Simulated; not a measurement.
# ThRh2Ge2 (ThCr2Si2 type): Hubbard U from linear response, part 2 of 4

What U does linear response give for ThRh2Ge2 (ThCr2Si2 type), and how much does it depend on the protocol?

DFT with U by linear response, scalar-relativistic, plane waves, PAW. The steps go on from the part before.

**3. PBE, self-consistent, started from U = 0, 2×2×2 q-mesh, all-electron orthogonalised atomic projectors**

Input file input.yaml:

```yaml
crystal:
  lattice:
    - [-2.0798562891, 2.0798562891, 5.1921294707]
    - [2.0798562891, -2.0798562891, 5.1921294707]
    - [2.0798562891, 2.0798562891, -5.1921294707]
  atoms:
    - { symbol: Th, position: [0.0, 0.0, 0.0] }
    - { symbol: Rh, position: [0.75, 0.25, 0.5] }
    - { symbol: Rh, position: [0.25, 0.75, 0.5] }
    - { symbol: Ge, position: [0.3791220214, 0.3791220214, 0.0] }
    - { symbol: Ge, position: [0.6208779786, 0.6208779786, 0.0] }
basis:
  ecutwfc: 420
  ecutrho_ratio: 4
kpoints:
  mp_grid: { grid: [8, 8, 8] }
hamiltonian:
  xc: pbe
  hubbard:
    sites: [{ species: Th, l: f, u_eff: self-consistent }]
    lr: { qmesh: [2, 2, 2], max_cycles: 8 }
scf:
  occupations: { method: gaussian, width: 0.05 }
output:
  forces: true
  stress: true
  eigenvalues: true
  populations: true
  hubbard: { sites: [{ species: Th, l: f }] }
  dos: { projected: true, de: 0.02 }
  write_density: true
  write_potential: true
  elf: true
  volumetric_format: npy
```

Launch:

```console
$ dft run input.yaml --threads 8 --pin off --max-ram 12288MiB --backend cpu --events-out ev --progress --plain --runs-dir out
```

What it wrote:

```text
Warning: output.stress: scf.convergence.dr2_threshold = 1e-7 eV (the SCF's general default) is looser than the 5e-10 eV advised for a printed stress (1e-10 eV for each atom of the cell: 5). What an SCF threshold leaves in a stress goes as its square root, and in the free energy as the threshold itself, and one threshold admits the most on a small cell: of the crystals measured, under no hybrid functional and no lock of the moments, on runs that ended without the residual-converged pass, on stresses that held no estimate of that error, the worst erred by over 100 MPa in a component at 1e-7 eV an atom and by under 5 at 1e-10. Set scf.convergence.dr2_threshold to 5e-10 eV or tighter. The threshold is an SCF's pass mark: one that does not reach it within its budget of iterations ends unconverged, or closes short of it on a stop that the run arms, and scf.convergence.dr2_threshold's page says what that costs each kind of run
Warning: RAYON_NUM_THREADS=8 ignored (pool sized by the plan → 8); use --threads N
Th: projections on atomic orbitals take those of the free atom [Xe 4f14 5d10] 5f0 6s2 6p6 6d2 7s2, of charge +0.00 (hamiltonian.pseudopotentials.projection_atoms); the dataset's partial waves leave at most 9.8e-5 of an orbital's norm unspanned inside its sphere
Rh: projections on atomic orbitals take those of the free atom [Ar 3d10] 4s2 4p6 4d8 5s1, of charge +0.00 (hamiltonian.pseudopotentials.projection_atoms); the dataset's partial waves leave at most 8.9e-6 of an orbital's norm unspanned inside its sphere
Ge: projections on atomic orbitals take those of the free atom [Ar] 3d10 4s2 4p2, of charge +0.00 (hamiltonian.pseudopotentials.projection_atoms); the dataset's partial waves leave at most 1.2e-6 of an orbital's norm unspanned inside its sphere
Engine: dft, aarch64-unknown-linux-gnu
Pseudopotentials: kind: paw
Pseudopotential: Th, paw, valence charge 12, recommended cutoff 420 eV (normal), Th.paw
Pseudopotential: Rh, paw, valence charge 17, recommended cutoff 420 eV (normal), Rh.paw
Pseudopotential: Ge, paw, valence charge 14, recommended cutoff 420 eV (normal), Ge.paw
Functional definition: PBE
  parameter kappa = 0.804
  parameter beta = 0.06672455060314922
  exchange = pbe_x(kappa = kappa, mu = beta*pi^2/3)
  correlation = pbe_c(beta = beta)
davidson cushion auto → off  (block headroom 8 ≥ Hubbard manifold empty extent 7; pin scf.eigensolver.cushion to override)
LR-U cycle 1: input U_eff = [0.000] eV
Crystal: 5 atoms, lattice volume = 89.841 Å³
Basis set: ecut = 420 eV, 1701 PW (Γ), exchange–correlation on 80×80×80 points (8 copies of the dense FFT grid, shifted against one another)
Bands: 45, of which v1, the nominal top of the filled ones, is band 37 counted from 1 (36 counted from 0)
Symmetry: 16 space group operations
Space group: I4/mmm (ITA 139), of the structure as read, at distance tolerance 4.5e-5 Å
k-points: 59 of 512
Non-local potential: Th, projectors of the file, l = 0: 3, l = 1: 2, l = 2: 2, l = 3: 3
Non-local potential: Rh, projectors of the file, l = 0: 3, l = 1: 2, l = 2: 2, l = 3: 1
Non-local potential: Ge, projectors of the file, l = 0: 2, l = 1: 2, l = 2: 3, l = 3: 1
PAW form: soft (Blöchl's): semilocal exchange-correlation on the pseudo side does not see the compensation charge
PAW one-centre angular grid: Th, 590 points (default); XC on 64 Gauss nodes
PAW one-centre angular grid: Rh, 590 points (default); XC on 64 Gauss nodes
PAW one-centre angular grid: Ge, 590 points (default); XC on 64 Gauss nodes
Initial density: superposition of atomic densities (chi_scale 0.1, normalization cell, long waves kept (reshape's long-wave potential 0.00 eV rms))
Initial wavefunctions: pseudopotential atomic-orbital guess
Functional: x = pbe(κ = 0.804, μ = 0.2195149727645171), c = pbe(β = 0.06672455060314922)
SCF iter   1: F=—  HF=-34642.253719 eV  |F-HF|=—  |Δ(HF+E_count)|=         —  Δρ=2.55e-1  dr2=1.39e2  ethr=1.00e-1  ⟨swp⟩=3.3  Hψ=6908  notcnv=0
preconditioner: auto → Kerker (q_TF=auto, 2.642 Å⁻¹)  [metal: Δε(μ)=0.031 eV  Ē_g=13.573 eV  σ=0.050 eV  W_gap=0.34  n_scr=32 (ndim 8)  ℏωp=29.3 eV  f_vac=0.000  D(μ)=2.26/eV (n_scr^D=10)]
SCF iter   2: F=—  HF=-34636.566666 eV  |F-HF|=—  |Δ(HF+E_count)|=    5.69e0  Δρ=1.26e-1  dr2=2.17e1  ethr=1.00e-1  ⟨swp⟩=5.3  Hψ=7552  notcnv=0
SCF iter   3: F=—  HF=-34634.100993 eV  |F-HF|=—  |Δ(HF+E_count)|=    2.47e0  Δρ=4.86e-2  dr2=3.17e0  ethr=2.93e-2  ⟨swp⟩=2.5  Hψ=5350  notcnv=0  defer=2
SCF iter   4: F=—  HF=-34633.812743 eV  |F-HF|=—  |Δ(HF+E_count)|=   2.88e-1  Δρ=1.76e-2  dr2=3.54e-1  ethr=4.28e-3  ⟨swp⟩=6.0  Hψ=7270  notcnv=0  defer=18
iter 5 solved again at ethr=1.25e-5 eV; its pass at ethr=4.78e-4 eV (dr2=9.25e-3 eV) is discarded
SCF iter   5: F=—  HF=-34633.713347 eV  |F-HF|=—  |Δ(HF+E_count)|=   9.94e-2  Δρ=4.40e-3  dr2=9.56e-3  ethr=1.25e-5  ⟨swp⟩=3.4  Hψ=14023  notcnv=0  defer=3
SCF iter   6: F=—  HF=-34633.713805 eV  |F-HF|=—  |Δ(HF+E_count)|=   4.59e-4  Δρ=1.73e-3  dr2=3.45e-3  ethr=1.25e-5  ⟨swp⟩=4.1  Hψ=7158  notcnv=0
SCF iter   7: F=—  HF=-34633.711745 eV  |F-HF|=—  |Δ(HF+E_count)|=   2.06e-3  Δρ=1.07e-3  dr2=2.50e-3  ethr=4.66e-6  ⟨swp⟩=3.0  Hψ=5869  notcnv=0
SCF iter   8: F=—  HF=-34633.711514 eV  |F-HF|=—  |Δ(HF+E_count)|=   2.31e-4  Δρ=6.35e-4  dr2=8.96e-4  ethr=3.38e-6  ⟨swp⟩=2.6  Hψ=4915  notcnv=0
SCF iter   9: F=—  HF=-34633.711424 eV  |F-HF|=—  |Δ(HF+E_count)|=   9.00e-5  Δρ=3.58e-4  dr2=2.79e-4  ethr=1.21e-6  ⟨swp⟩=2.6  Hψ=4906  notcnv=0
[... 7 lines left out ...]
SCF 1 converged in 16 iterations: F = -34633.711386 eV  dr2 = 1.79e-12
NSCF: frozen V_eff on 59 k-points
NSCF: frozen V_eff on 300 k-points
DFPT response loops at q = (0, -0.5, 0) (fractional): preconditioner auto → Kerker (q_TF=auto, 2.642 Å⁻¹) (partly filled bands, converged f_vac=0.000); β = 1.00, the filter's whole step (`scf.mixing.beta` (0.50) is not read by the response loops under this deck's `scf.mixing.preconditioner`; to damp them name `kerker` or `kerker_dos`, under which they read `scf.mixing.beta`, and type it under 1.00, their step now; both keys bind the ground state too); Broyden in place of MSR1
NSCF: frozen V_eff on 190 k-points
DFPT response loops at q = (0, 0, -0.5) (fractional): mixed as the last ones told, above
NSCF: frozen V_eff on 59 k-points
DFPT response loops at q = (0, 0, 0) (fractional): mixed as the last ones told, above
NSCF: frozen V_eff on 118 k-points
DFPT response loops at q = (-0.5, -0.5, -0.5) (fractional): mixed as the last ones told, above
LR-U cycle 1: largest |computed − input| of the U and V asked for = 2.0772 eV
LR-U cycle 2: input U_eff = [2.077] eV
Initial density: handed on by an earlier stage of this run
Initial wavefunctions: pseudopotential atomic-orbital guess (no wavefunctions were taken with the density)
[... 2 lines left out ...]
preconditioner: auto → Kerker (q_TF=auto, 2.642 Å⁻¹)  [metal: Δε(μ)=0.029 eV  Ē_g=14.953 eV  σ=0.050 eV  W_gap=0.32  n_scr=32 (ndim 8)  ℏωp=29.3 eV  f_vac=0.000  D(μ)=2.93/eV (n_scr^D=24)]
[... 12 lines left out ...]
SCF 2 converged in 12 iterations: F = -34633.239575 eV  dr2 = 5.63e-12
NSCF: frozen V_eff on 59 k-points
NSCF: frozen V_eff on 300 k-points
DFPT response loops at q = (0, -0.5, 0) (fractional): mixed as the last ones told, above
NSCF: frozen V_eff on 190 k-points
DFPT response loops at q = (0, 0, -0.5) (fractional): mixed as the last ones told, above
NSCF: frozen V_eff on 59 k-points
DFPT response loops at q = (0, 0, 0) (fractional): mixed as the last ones told, above
NSCF: frozen V_eff on 118 k-points
DFPT response loops at q = (-0.5, -0.5, -0.5) (fractional): mixed as the last ones told, above
LR-U cycle 2: largest |computed − input| of the U and V asked for = 0.2439 eV
LR-U cycle 3: input U_eff = [1.833] eV
[... 2 lines left out ...]
preconditioner: auto → Kerker (q_TF=auto, 2.642 Å⁻¹)  [metal: Δε(μ)=0.026 eV  Ē_g=14.706 eV  σ=0.050 eV  W_gap=0.28  n_scr=32 (ndim 8)  ℏωp=29.3 eV  f_vac=0.000  D(μ)=3.11/eV (n_scr^D=32)]
[... 10 lines left out ...]
SCF 3 converged in 10 iterations: F = -34633.288040 eV  dr2 = 9.81e-12
NSCF: frozen V_eff on 59 k-points
NSCF: frozen V_eff on 300 k-points
DFPT response loops at q = (0, -0.5, 0) (fractional): mixed as the last ones told, above
NSCF: frozen V_eff on 190 k-points
DFPT response loops at q = (0, 0, -0.5) (fractional): mixed as the last ones told, above
NSCF: frozen V_eff on 59 k-points
DFPT response loops at q = (0, 0, 0) (fractional): mixed as the last ones told, above
NSCF: frozen V_eff on 118 k-points
DFPT response loops at q = (-0.5, -0.5, -0.5) (fractional): mixed as the last ones told, above
LR-U cycle 3: largest |computed − input| of the U and V asked for = 0.0303 eV
LR-U cycle 4: input U_eff = [1.864] eV
[... 2 lines left out ...]
preconditioner: auto → Kerker (q_TF=auto, 2.642 Å⁻¹)  [metal: Δε(μ)=0.019 eV  Ē_g=14.733 eV  σ=0.050 eV  W_gap=0.22  n_scr=32 (ndim 8)  ℏωp=29.3 eV  f_vac=0.000  D(μ)=3.08/eV (n_scr^D=32)]
[... 8 lines left out ...]
SCF 4 converged in 8 iterations: F = -34633.281927 eV  dr2 = 9.00e-12
NSCF: frozen V_eff on 59 k-points
NSCF: frozen V_eff on 300 k-points
DFPT response loops at q = (0, -0.5, 0) (fractional): mixed as the last ones told, above
NSCF: frozen V_eff on 190 k-points
DFPT response loops at q = (0, 0, -0.5) (fractional): mixed as the last ones told, above
NSCF: frozen V_eff on 59 k-points
DFPT response loops at q = (0, 0, 0) (fractional): mixed as the last ones told, above
NSCF: frozen V_eff on 118 k-points
DFPT response loops at q = (-0.5, -0.5, -0.5) (fractional): mixed as the last ones told, above
LR-U cycle 4: largest |computed − input| of the U and V asked for = 0.0037 eV
LR-U result after 4 cycle(s), on the 2×2×2 q mesh at shift [0, 0, 0]:
  orbit [0]: n₀ = 0.4159, χ₀ = -0.1809 eV⁻¹, χ = -0.1353 eV⁻¹, U = 1.860 eV (written back: yes)
  q = [0.0000, 0.0000, 0.0000], weight 0.1250: sites [0] shifted on 59 pairs of k-points with 45 bands, 7 passes, the loops' stops and last bands leave some 4.2e-5 eV⁻¹ in χ
  q = [0.0000, 0.0000, -0.5000], weight 0.2500: sites [0] shifted on 95 pairs of k-points with 45 bands, 5 passes, the loops' stops and last bands leave some 4.6e-5 eV⁻¹ in χ
  q = [0.0000, -0.5000, 0.0000], weight 0.5000: sites [0] shifted on 150 pairs of k-points with 45 bands, 5 passes, the loops' stops and last bands leave some 6.0e-5 eV⁻¹ in χ
  q = [-0.5000, -0.5000, -0.5000], weight 0.1250: sites [0] shifted on 59 pairs of k-points with 45 bands, 5 passes, the loops' stops and last bands leave some 4.6e-5 eV⁻¹ in χ
SCF iter   1: F=—  HF=-34640.443738 eV  |F-HF|=—  |Δ(HF+E_count)|=         —  Δρ=1.99e-1  dr2=7.48e1  ethr=3.10e-3  ⟨swp⟩=5.4  Hψ=8473  notcnv=0
preconditioner: auto → Kerker (q_TF=auto, 2.642 Å⁻¹)  [metal: Δε(μ)=0.033 eV  Ē_g=14.093 eV  σ=0.050 eV  W_gap=0.33  n_scr=32 (ndim 8)  ℏωp=29.3 eV  f_vac=0.000  D(μ)=5.63/eV (n_scr^D=52)]
SCF iter   2: F=—  HF=-34633.928315 eV  |F-HF|=—  |Δ(HF+E_count)|=    6.52e0  Δρ=7.47e-2  dr2=6.08e0  ethr=3.10e-3  ⟨swp⟩=4.0  Hψ=6812  notcnv=0  defer=160
SCF iter   3: F=—  HF=-34633.344158 eV  |F-HF|=—  |Δ(HF+E_count)|=   5.84e-1  Δρ=2.63e-2  dr2=5.19e-1  ethr=3.10e-3  ⟨swp⟩=2.7  Hψ=4213  notcnv=0  defer=153
SCF iter   4: F=—  HF=-34633.296442 eV  |F-HF|=—  |Δ(HF+E_count)|=   4.77e-2  Δρ=6.31e-3  dr2=6.50e-2  ethr=7.02e-4  ⟨swp⟩=4.1  Hψ=4968  notcnv=0  defer=150
SCF iter   5: F=—  HF=-34633.286585 eV  |F-HF|=—  |Δ(HF+E_count)|=   9.86e-3  Δρ=4.49e-3  dr2=3.73e-2  ethr=8.78e-5  ⟨swp⟩=2.7  Hψ=4675  notcnv=0  defer=144
SCF iter   6: F=—  HF=-34633.284927 eV  |F-HF|=—  |Δ(HF+E_count)|=   1.66e-3  Δρ=2.03e-3  dr2=8.40e-3  ethr=5.04e-5  ⟨swp⟩=2.2  Hψ=4583  notcnv=0  defer=138
SCF iter   7: F=—  HF=-34633.282975 eV  |F-HF|=—  |Δ(HF+E_count)|=   1.95e-3  Δρ=8.01e-4  dr2=1.45e-3  ethr=1.14e-5  ⟨swp⟩=2.0  Hψ=4210  notcnv=0  defer=136
SCF iter   8: F=—  HF=-34633.282684 eV  |F-HF|=—  |Δ(HF+E_count)|=   2.90e-4  Δρ=1.42e-4  dr2=2.81e-5  ethr=1.96e-6  ⟨swp⟩=2.0  Hψ=3504  notcnv=0  defer=136
SCF iter   9: F=—  HF=-34633.282680 eV  |F-HF|=—  |Δ(HF+E_count)|=   4.45e-6  Δρ=2.85e-5  dr2=1.37e-6  ethr=3.80e-8  ⟨swp⟩=2.0  Hψ=3669  notcnv=0  defer=134
SCF iter  10: F=-34633.282680 eV  HF=-34633.282680 eV  |F-HF|=6.37e-9  |Δ(HF+E_count)|=   1.44e-7  Δρ=5.82e-6  dr2=2.73e-8  ethr=1.35e-10  ⟨swp⟩=13.8  Hψ=20813  notcnv=0
SCF 5 converged in 10 iterations: F = -34633.282680 eV  dr2 = 2.73e-8
SCF converged after 10 iterations
Free energy (F): -34633.282680 eV
Harris-Foulkes:  -34633.282680 eV  (|F-HF|=6.37e-9)
Internal energy: -34633.278829 eV  (E = F + TS)
E sigma→0 (E₀):  -34633.280754 eV
Entropy (-TS):   -0.003851 eV (-0.770 meV/atom)
Fermi energy:    17.413493 eV
--- Per-component energies (eV) ---
  E_band       = -376.006112
  E_kinetic    = 1602.917050
  E_local      = -9088.412813  (includes V_loc(G=0)·N_el)
  E_nonlocal   = 1704.953682
  E_hartree    = 3746.337762
  E_xc         = -988.457373
  E_vxc        = -870.183771  (∫ρ·V_xc dr)
  E_hubbard    = 0.374646  (on-site DFT+U / exact-exchange correction)
  E_vhub       = 0.362313  (the Hubbard potential's part of the band-sum identity)
  E_paw        = -23263.953044  (= ΣΔE_a)
  E_vpaw       = -1218.316173  (= ΣTr[D̂ρ^β])
  E_aug_tail   = 0.002468  (compensation charges beyond the density's cutoff)
  E_ewald      = -8347.041208
  E_smearing   = -0.003851  (= −TS)
  E_closure    = 0.000000  (closes the sum)
  Σ components = -34633.282680   (vs F -34633.282680, Δ=0.00e0)
--- Forces (eV/Å), atoms counted from 1 ---
  atom   1  Th    -0.00000000     0.00000000     0.00000000
  atom   2  Rh     0.00000000     0.00000000     0.00000000
  atom   3  Rh    -0.00000000     0.00000000     0.00000000
  atom   4  Ge    -0.00000000    -0.00000000    -0.05001631
  atom   5  Ge     0.00000000    -0.00000000     0.05001631
  max |Σ_I F_I| component: 3.47e-17 eV/Å
--- Stress (GPa, compression-positive) ---
        4.280546       0.000000       0.000000
        0.000000       4.280546      -0.000000
       -0.000000       0.000000       4.429041
  P = ⅓ Tr σ = 4.3300 GPa (43.300 kbar)
--- Band table (eV; the first three rows and the last of 59) ---
  k-point 0: bands = ["-61.1891", "-61.1643", "-29.2013", "-29.2013", "-29.0790", "-29.0560", "-29.0560", "-29.0461", "-22.5805", "-7.1792", "-7.1139", "-7.1139", "-7.0414", "-7.0382", "-7.0364", "-7.0328", "-7.0328", "-7.0220", "-6.9844", "-0.4994", "-0.3585", "-0.3585", "5.9744", "9.0610", "11.0842", "13.0314", "13.0314", "13.1419", "14.5500", "14.9642", "14.9642", "15.1724", "15.4446", "16.0506", "16.0561", "16.0561", "16.2512", "17.2942", "18.3649", "18.3649", "19.9001", "19.9892", "20.0035", "20.1384", "20.4315"]
  k-point 1: bands = ["-61.1873", "-61.1662", "-29.2041", "-29.1782", "-29.0803", "-29.0765", "-29.0540", "-29.0483", "-22.5769", "-7.1790", "-7.1146", "-7.1140", "-7.0411", "-7.0390", "-7.0360", "-7.0334", "-7.0333", "-7.0227", "-6.9836", "-0.4867", "-0.4469", "-0.4078", "6.3191", "9.0749", "11.3997", "12.5104", "13.2159", "13.3853", "14.0918", "14.2882", "15.2443", "15.2993", "15.3826", "15.6888", "15.9351", "16.2201", "16.3842", "17.4645", "17.5655", "18.7348", "20.0047", "20.0082", "20.1003", "20.2025", "20.3548"]
  k-point 2: bands = ["-61.1828", "-61.1707", "-29.2107", "-29.1386", "-29.1220", "-29.0704", "-29.0539", "-29.0489", "-22.5683", "-7.1786", "-7.1163", "-7.1160", "-7.0405", "-7.0391", "-7.0372", "-7.0344", "-7.0327", "-7.0248", "-6.9818", "-0.6029", "-0.5245", "-0.4551", "6.9602", "9.1281", "11.5521", "12.4998", "13.1022", "13.7104", "13.8020", "13.9057", "14.8806", "14.9604", "15.2412", "15.4574", "15.5210", "16.5389", "16.6761", "17.1781", "17.8179", "19.4184", "20.0087", "20.0725", "20.1734", "20.1748", "20.1813"]
  k-point 58: bands = ["-61.1891", "-61.1652", "-29.2011", "-29.2011", "-29.0799", "-29.0561", "-29.0561", "-29.0454", "-22.5784", "-7.1792", "-7.1134", "-7.1134", "-7.0475", "-7.0334", "-7.0334", "-7.0332", "-7.0304", "-7.0270", "-6.9836", "-0.5891", "-0.3507", "-0.3507", "6.7547", "8.0339", "11.6527", "12.7353", "12.7353", "13.1617", "13.6278", "14.1011", "14.5533", "14.5533", "16.2483", "16.9164", "16.9378", "16.9378", "17.2941", "18.2013", "19.3400", "19.4189", "19.7211", "19.7211", "19.7239", "20.1292", "20.6343"]
Occupation matrices written to <dir>
--- Löwdin populations: 5 sites ---
  site symbol       q [e]
     0     Th     11.7973
     1     Rh     16.8102
     2     Rh     16.8102
     3     Ge     14.1563
     4     Ge     14.1563
  spilling = 0.003646 (of n_electrons = 74.000000)
--- Occupation matrices: 1 shell (run DFT+U table (all-electron-ortho-atomic); ε = 1.75e-3) ---
  Th0 f_5F: site group D4h (4/mmm)
  Th0 f_5F -      Tr n = 0.2081  λ = 0.021 0.021 0.025 0.025 0.036 0.036 0.043  [2× x(x2-3y2) 0.42 Eu(1.00) | 2× z3 0.50 A2u(0.50) | 2× xz2 0.42 Eu(1.00) | z(x2-y2) 1.00 B2u(1.00)]
  Tr n, λ and their labels are of the run-group-symmetrised matrices; stabiliser: 32 of 32 elements of G0×{1,Θ} (closed), max defect 1.1e-16 at τ = 3.7e-4
```

Run time: 4.3 min. Hardware: 8 threads of Arm Neoverse V1, shared host; peak memory 1.7 GiB.

In short: volume 17.968 Å³/atom, pressure 4.33 GPa, no gap.

U = χ0⁻¹ − χ⁻¹ is taken from the full response matrices; their on-site elements and the result:

| shell on atoms | occupation in the state that responds | χ0 (1/eV) | χ (1/eV) | U (eV) |
| --- | --- | --- | --- | --- |
| Th 1 | 0.42 | -0.181 | -0.135 | 1.86 |

It took 4 cycles of U.

States per cell in windows of 1 eV (zero at the Fermi level), total and by projection:

| from | to | total | Rh 4d | Ge 4p | Th 6d | Th 5f |
| --- | --- | --- | --- | --- | --- | --- |
| -7 | -6 | 0.02 | 0.01 | 0.01 | 0.00 | 0.00 |
| -6 | -5 | 2.10 | 0.72 | 0.82 | 0.17 | 0.01 |
| -5 | -4 | 3.89 | 2.11 | 1.18 | 0.30 | 0.03 |
| -4 | -3 | 6.82 | 4.50 | 1.32 | 0.56 | 0.07 |
| -3 | -2 | 5.97 | 4.63 | 0.63 | 0.35 | 0.08 |
| -2 | -1 | 4.46 | 3.13 | 0.54 | 0.45 | 0.08 |
| -1 | 0 | 2.58 | 1.02 | 0.51 | 0.69 | 0.13 |
| 0 | 1 | 3.17 | 1.46 | 0.57 | 0.67 | 0.27 |
| 1 | 2 | 2.75 | 0.44 | 0.36 | 0.74 | 0.95 |

The projection uses the shells of the potentials' files: it has no valence p orbitals on Rh, so such weight is missing from the shares.

(Continued in part 3 of 4.)
